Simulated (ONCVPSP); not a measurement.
**Pseudopotential generation for oxygen: ONCV, PBE**

Task: generate the file, and judge it by its errors in other configurations, its logarithmic derivatives, its ghosts and its cutoff.

The numbers are computed with ONCVPSP 4.0.1.1 (patched build) (PBE, scalar-relativistic, spin-unpolarised reference atom).

### 1 Starting point

Typed settings, in words:

| Quantity | Value |
| --- | --- |
| element | oxygen (O, Z = 8) |
| type | optimised norm-conserving Vanderbilt (ONCV) |
| frozen core | [He] |
| valence charge | 6 |
| reference configuration | 2s2 2p3.5 (charge +0.5) |
| partial waves | 2s: rc 0.70 bohr, ncon 4, nbas 7, qcut 9.7 1/bohr, 2 projectors, debl 3.2 Ha; 2p: rc 2.00 bohr, ncon 4, nbas 7, qcut 5.8 1/bohr, 2 projectors, debl 1.7 Ha; d scattering state at 0.03 Ha: rc 1.65 bohr, ncon 5, nbas 10, qcut 5.7 1/bohr, 2 projectors, debl 3.6 Ha |
| local potential | polynomial inside 0.50 bohr (lpopt 5, dvloc0 1 Ha) |
| core correction | polynomial model core, fcfact 0.65 |

An earlier all-electron run gives the scale for the radii.

All-electron outer shells of the reference configuration (PBE, scalar-relativistic, ld1.x):

```
shell  level (eV)  outermost node (bohr)  outermost maximum (bohr)
   1s     -523.43                      –                      0.13
   2s      -31.39                   0.28                      0.87
   2p      -16.28                      –                      0.81
```

### 2 Generation

O.dat

```
# ATOM AND REFERENCE CONFIGURATION
# atsym  z   nc   nv     iexc    psfile
  O 8.00    1    2        4      upf
#
#   n    l    f
    1    0    2.00
    2    0    2.00
    2    1    3.50
#
# PSEUDOPOTENTIAL AND OPTIMIZATION
# lmax
    2
#
#   l,   rc,      ep,       ncon, nbas, qcut
    0    0.70    0.00    4    7    9.70
    1    2.00    0.00    4    7    5.80
    2    1.65    0.03    5   10    5.70
#
# LOCAL POTENTIAL
# lloc, lpopt,  rc(5),   dvloc0
    4    5    0.50    1.00
#
# VANDERBILT-KLEINMAN-BYLANDER PROJECTORs
# l, nproj, debl
    0    2    3.20
    1    2    1.70
    2    2    3.60
#
# MODEL CORE CHARGE
# icmod, fcfact, rcfact
    1    0.65    0.00
#
# LOG DERIVATIVE ANALYSIS
# epsh1, epsh2, depsh
   -3.00    5.00    0.02
#
# OUTPUT GRID
# rlmax, drl
    6.00    0.01
#
# TEST CONFIGURATIONS
# ncnf
    4
# nvcnf
#   n    l    f
    2
    2    0    2.00
    2    1    4.00
#
    2
    2    0    2.00
    2    1    3.00
#
    2
    2    0    2.00
    2    1    2.00
#
    2
    2    0    1.00
    2    1    4.00
#
```

The run is started by

```
oncvpsp.x < O.dat > O.out
```

Output in O.out (without the consistency checks and plot data):

```text
ONCVPSP  (Optimized Norm-Conservinng Vanderbilt PSeudopotential)
scalar-relativistic version 4.0.1.1, modified

#   n    l    f        energy (Ha)
    1    0    2.00    -1.9235576E+01
    2    0    2.00    -1.1536335E+00
    2    1    3.50    -5.9818768E-01

Reference configufation results
  iterations    20
  all-electron total energy (Ha)   -7.47708363D+01

Begin loop to  construct optimized pseudo wave functions
and semi-local pseudopoentials for all angular momenta

   Wellstate for l =  0  n =  4
     eigenvalue =   2.0464
     asymptotic potential =   2.5464
     half-point radius =  2.9474

Calculating optimized projector #   1

 for l=   0

    Fraction of norm inside rc  0.194090
    Optimizing pswf for qcut=   9.69 a_B^-1,  ecut=  46.93 Ha
    Residual kinetic energy error=  3.47D-04 Ha

    Energy error per electron        Cutoff
         Ha          eV             Ha
         0.01000     0.27211       29.63
         0.00100     0.02721       41.97
         0.00010     0.00272       73.79
         0.00001     0.00027      167.03

Calculating optimized projector #   2

 for l=   0

    Fraction of norm inside rc  0.037180
    Optimizing pswf for qcut=   9.69 a_B^-1,  ecut=  46.93 Ha
    Residual kinetic energy error=  1.18D-03 Ha

    Energy error per electron        Cutoff
         Ha          eV             Ha
         0.01000     0.27211       22.58
         0.00100     0.02721       67.26
         0.00010     0.00272      302.89
         0.00001     0.00027      363.33

   Wellstate for l =  1  n =  4
     eigenvalue =   1.1018
     asymptotic potential =   1.6018
     half-point radius =  4.3871

Calculating optimized projector #   1

 for l=   1

    Fraction of norm inside rc  0.894909
    Optimizing pswf for qcut=   5.80 a_B^-1,  ecut=  16.83 Ha
    Residual kinetic energy error=  2.00D-04 Ha

    Energy error per electron        Cutoff
         Ha          eV             Ha
         0.01000     0.27211       12.12
         0.00100     0.02721       14.91
         0.00010     0.00272       22.31
         0.00001     0.00027       38.48

Calculating optimized projector #   2

 for l=   1

    Fraction of norm inside rc  0.167050
    Optimizing pswf for qcut=   5.80 a_B^-1,  ecut=  16.83 Ha
    Residual kinetic energy error=  1.11D-03 Ha

    Energy error per electron        Cutoff
         Ha          eV             Ha
         0.01000     0.27211       13.17
         0.00100     0.02721       17.18
         0.00010     0.00272       42.14
         0.00001     0.00027       51.21

   Wellstate for l =  2  n =  3
     eigenvalue =   0.0300
     asymptotic potential =   0.5300
     half-point radius = 20.5444

   Wellstate for l =  2  n =  5
     eigenvalue =   3.6300
     asymptotic potential =   4.1300
     half-point radius =  3.2660

Calculating optimized projector #   1

 for l=   2

    Fraction of norm inside rc  0.001544
    Optimizing pswf for qcut=   5.71 a_B^-1,  ecut=  16.31 Ha
    Residual kinetic energy error=  8.61D-07 Ha

    Energy error per electron        Cutoff
         Ha          eV             Ha
         0.01000     0.27211        0.41
         0.00100     0.02721        1.43
         0.00010     0.00272        5.07
         0.00001     0.00027       10.59

Calculating optimized projector #   2

 for l=   2

    Fraction of norm inside rc  0.153794
    Optimizing pswf for qcut=   5.71 a_B^-1,  ecut=  16.31 Ha
    Residual kinetic energy error=  6.01D-03 Ha

    Energy error per electron        Cutoff
         Ha          eV             Ha
         0.01000     0.27211       14.85
         0.00100     0.02721       21.07
         0.00010     0.00272       82.33
         0.00001     0.00027      156.76

Construct Vanderbilt / Kleinmman-Bylander projectors

B matrix Hermiticity error, ll=   0
   1   2   -1.4946E-04

  Orthonormal projector coefficients  5.1174E+01  9.9266E+00

B matrix Hermiticity error, ll=   1
   1   2   -5.7668E-05

  Orthonormal projector coefficients -6.0592E+00 -1.6399E+00

B matrix Hermiticity error, ll=   2
   1   2   -6.9331E-06

  Orthonormal projector coefficients -2.6012E+01 -3.3251E+00

Model core correction analysis
  based on d2Exc/dn_idn_j

d2excae - all-electron derivatives

   -5.637290D-02   -4.897925D-02
   -4.891277D-02   -4.720117D-02

d2excps - pseudofunction derivatives with no core correction

   -5.577901D-02   -4.978183D-02
   -4.971430D-02   -4.652292D-02

rms 2nd derivative error    7.244487E-04

Polynomial model core charge

d2excps - pseudofunction derivatives with core correction

   -5.448587D-02   -4.934870D-02
   -4.928030D-02   -4.644693D-02

rms 2nd derivative error    1.048964E-03

Pseudoatom total energy  -15.077826

Diagnostic tests using Vanderbilt-Kleinman-Bylander pseudopotentials
  1 or more projectors used as specified by nproj input data

   l    rcore       rmatch      e in        delta e   norm test  slope test

   0   0.7004018   0.7216675  -1.1536335  -0.0000102   1.0000540   1.0000239
   0   0.7004018   0.7216675   2.0463665   0.0000888   1.0002923   1.0002923

   1   2.0072055   2.0681486  -0.5981877  -0.0000008   1.0000418   1.0000451
   1   2.0072055   2.0681486   1.1018123   0.0000107   1.0000642   1.0000642

   2   1.6575111   1.7078368   0.0300000   0.0000069   0.9999627   0.9999627
   2   1.6575111   1.7078368   3.6300000   0.0000059   0.9998694   0.9998694

 Testing for bound ghosts
   n   l    E NL Schr. Eq   E Basis Diag.   E Cutoff

   1   0       -1.153644       -0.984775    378.98

   2   1       -0.598189       -0.598059     55.33

       2                       -4.456994    200.42  WARNING - GHOST(-)
   3   2       -0.014500        0.326073    200.42

 Testing for highly-localized positive-energy ghosts
       l    <radius>/rc     E Basis Diag.   E Cutoff

Test configuration 0

   n   l     f        eae           eps        diff
   1   0  2.0000  -19.23557616
   2   0  2.0000   -1.15363347   -1.15364369   -1.02D-05
   2   1  3.5000   -0.59818768   -0.59818850   -8.24D-07

    Total energies and differences
      AE_ref= -7.47708363D+01  AE_tst= -7.47708363D+01  dif=  0.00D+00
      PS_ref= -1.50778260D+01  PS_tst= -1.50778260D+01  dif=  3.20D-14
      PSP excitation error= -3.20D-14

Test configuration 1

   n   l     f        eae           eps        diff
   1   0  2.0000  -18.91476935
   2   0  2.0000   -0.88057190   -0.87986787    7.04D-04
   2   1  4.0000   -0.33186936   -0.33490820   -3.04D-03

    Total energies and differences
      AE_ref= -7.47708363D+01  AE_tst= -7.50018258D+01  dif= -2.31D-01
      PS_ref= -1.50778260D+01  PS_tst= -1.53097728D+01  dif= -2.32D-01
      PSP excitation error=  9.57D-04

Test configuration 2

   n   l     f        eae           eps        diff
   1   0  2.0000  -19.60819054
   2   0  2.0000   -1.45761465   -1.45558829    2.03D-03
   2   1  3.0000   -0.89851879   -0.89019218    8.33D-03

    Total energies and differences
      AE_ref= -7.47708363D+01  AE_tst= -7.43980121D+01  dif=  3.73D-01
      PS_ref= -1.50778260D+01  PS_tst= -1.47068116D+01  dif=  3.71D-01
      PSP excitation error=  1.81D-03

Test configuration 3

   n   l     f        eae           eps        diff
   1   0  2.0000  -20.49678569
   2   0  2.0000   -2.14418580   -2.12568876    1.85D-02
   2   1  2.0000   -1.58911092   -1.54205201    4.71D-02

    Total energies and differences
      AE_ref= -7.47708363D+01  AE_tst= -7.31637494D+01  dif=  1.61D+00
      PS_ref= -1.50778260D+01  PS_tst= -1.34974365D+01  dif=  1.58D+00
      PSP excitation error=  2.67D-02

Test configuration 4

   n   l     f        eae           eps        diff
   1   0  2.0000  -19.61220693
   2   0  1.0000   -1.46270236   -1.47666785   -1.40D-02
   2   1  4.0000   -0.90252812   -0.90896212   -6.43D-03

    Total energies and differences
      AE_ref= -7.47708363D+01  AE_tst= -7.38383737D+01  dif=  9.32D-01
      PS_ref= -1.50778260D+01  PS_tst= -1.41402512D+01  dif=  9.38D-01
      PSP excitation error= -5.11D-03
```

Wall time 3 s (1 thread of Neoverse-V2, shared host).

All-electron and pseudo partial waves u(r) = r·R(r), from the program's wave files:

| r (bohr) | 2s AE | 2s PS |
| --- | --- | --- |
| 0.100 | -0.4297 | 0.0797 |
| 0.200 | -0.2499 | 0.1847 |
| 0.300 | 0.0829 | 0.3268 |
| 0.400 | 0.4002 | 0.4973 |
| 0.500 | 0.6490 | 0.6722 |
| 0.600 | 0.8209 | 0.8225 |
| 0.700 | 0.9232 | 0.9232 |
| 0.800 | 0.9700 | 0.9700 |
| 0.900 | 0.9750 | 0.9750 |
| 1.000 | 0.9507 | 0.9506 |
| 1.100 | 0.9068 | 0.9067 |
| 1.200 | 0.8507 | 0.8507 |
| 1.300 | 0.7882 | 0.7882 |
| 1.400 | 0.7230 | 0.7230 |
| 1.500 | 0.6580 | 0.6580 |
| 1.600 | 0.5950 | 0.5950 |
| 1.700 | 0.5352 | 0.5352 |
| 1.800 | 0.4793 | 0.4793 |
| 1.900 | 0.4277 | 0.4277 |
| 2.000 | 0.3804 | 0.3804 |
| 2.100 | 0.3375 | 0.3375 |
| 2.200 | 0.2988 | 0.2988 |
| 2.300 | 0.2640 | 0.2639 |
| 2.400 | 0.2328 | 0.2328 |
| 2.500 | 0.2050 | 0.2050 |
| 2.600 | 0.1803 | 0.1803 |

Densities times 4π (e/bohr³); a dash where the program caps the true core:

| r (bohr) | pseudo valence | true core | model core |
| --- | --- | --- | --- |
| 0.100 | 1.555 | – | 81.23 |
| 0.300 | 4.5 | 36.63 | 29.6 |
| 0.500 | 7.734 | 1.96 | 1.96 |
| 0.700 | 8.224 | 0.1138 | 0.1138 |
| 0.900 | 6.273 | 0.00695 | 0.00695 |
| 1.100 | 3.904 | 0.0004417 | 0.0004417 |
| 1.300 | 2.13 | 2.898e-05 | 2.898e-05 |
| 1.500 | 1.099 | 1.939e-06 | 1.939e-06 |
| 1.700 | 0.5773 | 1e-07 | 1e-07 |
| 1.900 | 0.3174 | 0 | 0 |
| 2.100 | 0.1784 | 0 | 0 |
| 2.300 | 0.1012 | 0 | 0 |
| 2.500 | 0.058 | 0 | 0 |

### 3 The configuration tests of the same run

Excitation and ionisation energies from 2s2 2p3.5, with the error of the potential.

| valence configuration | charge | ΔE all-electron (eV) | error AE − PS (meV) |
| --- | --- | --- | --- |
| 2s2 2p4 | 0 | -6.286 | +26 |
| 2s2 2p3 | +1 | 10.145 | +49 |
| 2s2 2p2 | +2 | 43.731 | +727 |
| 2s1 2p4 | +1 | 25.374 | -139 |

### 4 Logarithmic derivatives

Taken from the files of the generation run. The phase is arctan(r·R′/R) of the radial function R, unwrapped, with energies in Ha. A pole is an energy at which the radial function vanishes at the test radius. The pseudo phase is shifted by a multiple of π to meet the all-electron one at the reference energy. Levels narrower than the energy grid can be missing from the poles. The last column is the largest difference on the grid between −0.5 and +0.5 Ha.

```tsv
channel	radius (bohr)	reference (Ha)	poles AE	poles PS	window around the reference with phases within 0.05 rad (Ha)	largest difference near zero (rad)
s	0.71	-1.15	none	none	the whole range	0.000
p	2.03	-0.60	-0.37, 3.36	-0.37, 3.03	below 3.1	0.004
d	1.68	0.03	3.55	3.55	the whole range	0.000
```

Phases (rad) along the scan:

| E (Ha) | p AE | p PS | s AE | s PS |
| --- | --- | --- | --- | --- |
| -2.98 | 1.299 | 1.298 | 0.069 | 0.068 |
| -2.54 | 1.264 | 1.262 | -0.057 | -0.057 |
| -2.10 | 1.211 | 1.209 | -0.186 | -0.186 |
| -1.66 | 1.117 | 1.114 | -0.313 | -0.313 |
| -1.22 | 0.878 | 0.873 | -0.435 | -0.435 |
| -0.78 | -0.500 | -0.502 | -0.550 | -0.550 |
| -0.34 | -1.600 | -1.601 | -0.654 | -0.654 |
| 0.10 | -1.913 | -1.916 | -0.749 | -0.749 |
| 0.54 | -2.337 | -2.341 | -0.833 | -0.833 |
| 0.98 | -3.370 | -3.371 | -0.907 | -0.907 |
| 1.42 | -4.156 | -4.158 | -0.973 | -0.973 |
| 1.86 | -4.428 | -4.434 | -1.031 | -1.031 |
| 2.30 | -4.555 | -4.569 | -1.082 | -1.082 |
| 2.74 | -4.633 | -4.659 | -1.128 | -1.128 |
| 3.18 | -4.691 | -4.743 | -1.169 | -1.169 |
| 3.62 | -4.742 | -4.872 | -1.205 | -1.206 |
| 4.06 | -4.794 | -5.444 | -1.238 | -1.238 |
| 4.50 | -4.858 | -7.438 | -1.268 | -1.268 |
| 4.94 | -4.958 | -7.686 | -1.295 | -1.296 |

### 5 Convergence and ghost test

From the same output: the cutoffs (Ha) at which the residual kinetic energy of the hardest occupied pseudo-wave falls to 1 and 0.1 mHa per electron are 42 Ha and 74 Ha.

The program's own ghost test: GHOST(-) flagged for d at -121.3 eV; no localised positive-energy state flagged.

Cutoff (Ha) at which the first wave of each channel reaches a given error (Ha per electron):

| error | s | p | d |
| --- | --- | --- | --- |
| 1.0e-02 | 29.6 | 12.1 | 0.4 |
| 3.2e-03 | 36.0 | 13.5 | 0.7 |
| 1.0e-03 | 42.0 | 14.9 | 1.4 |
| 3.2e-04 | 47.5 | 16.7 | 2.9 |
| 1.0e-04 | 73.8 | 22.3 | 5.1 |
| 3.2e-05 | 125.3 | 34.2 | 7.8 |
| 1.0e-05 | 167.0 | 38.5 | 10.6 |

### 6 Results

| quantity | value |
| --- | --- |
| cutoffs for 1 and 0.1 mHa per electron, occupied waves | 42 Ha and 74 Ha |
| bound ghosts | d at -121.28 eV |
| GHOST(+) flags | none at low energy |
| largest test error (AE − PS) | +727 meV, for 2s2 2p2 |
| largest phase difference near zero energy, channels read | 0.004 rad |
| rms error of d²Exc/dn², without and with the model core | 0.72 and 1.05 mHa |

It has a bound ghost (d), a state that the atom doesn't have, and that rules the file out. The worst unpolarised test, 2s2 2p2, is off by 727 meV on 43.7 eV; by total energies transferability rates as poor. By its cutoff, 42 Ha for the looser tolerance, it is hard. At the looser tolerance the 2s wave is the slowest; 2p needs 15 Ha. Near zero energy the phases of the channels with partial waves agree within 0.004 rad. These are tests on the free atom; a crystal test is still owed.
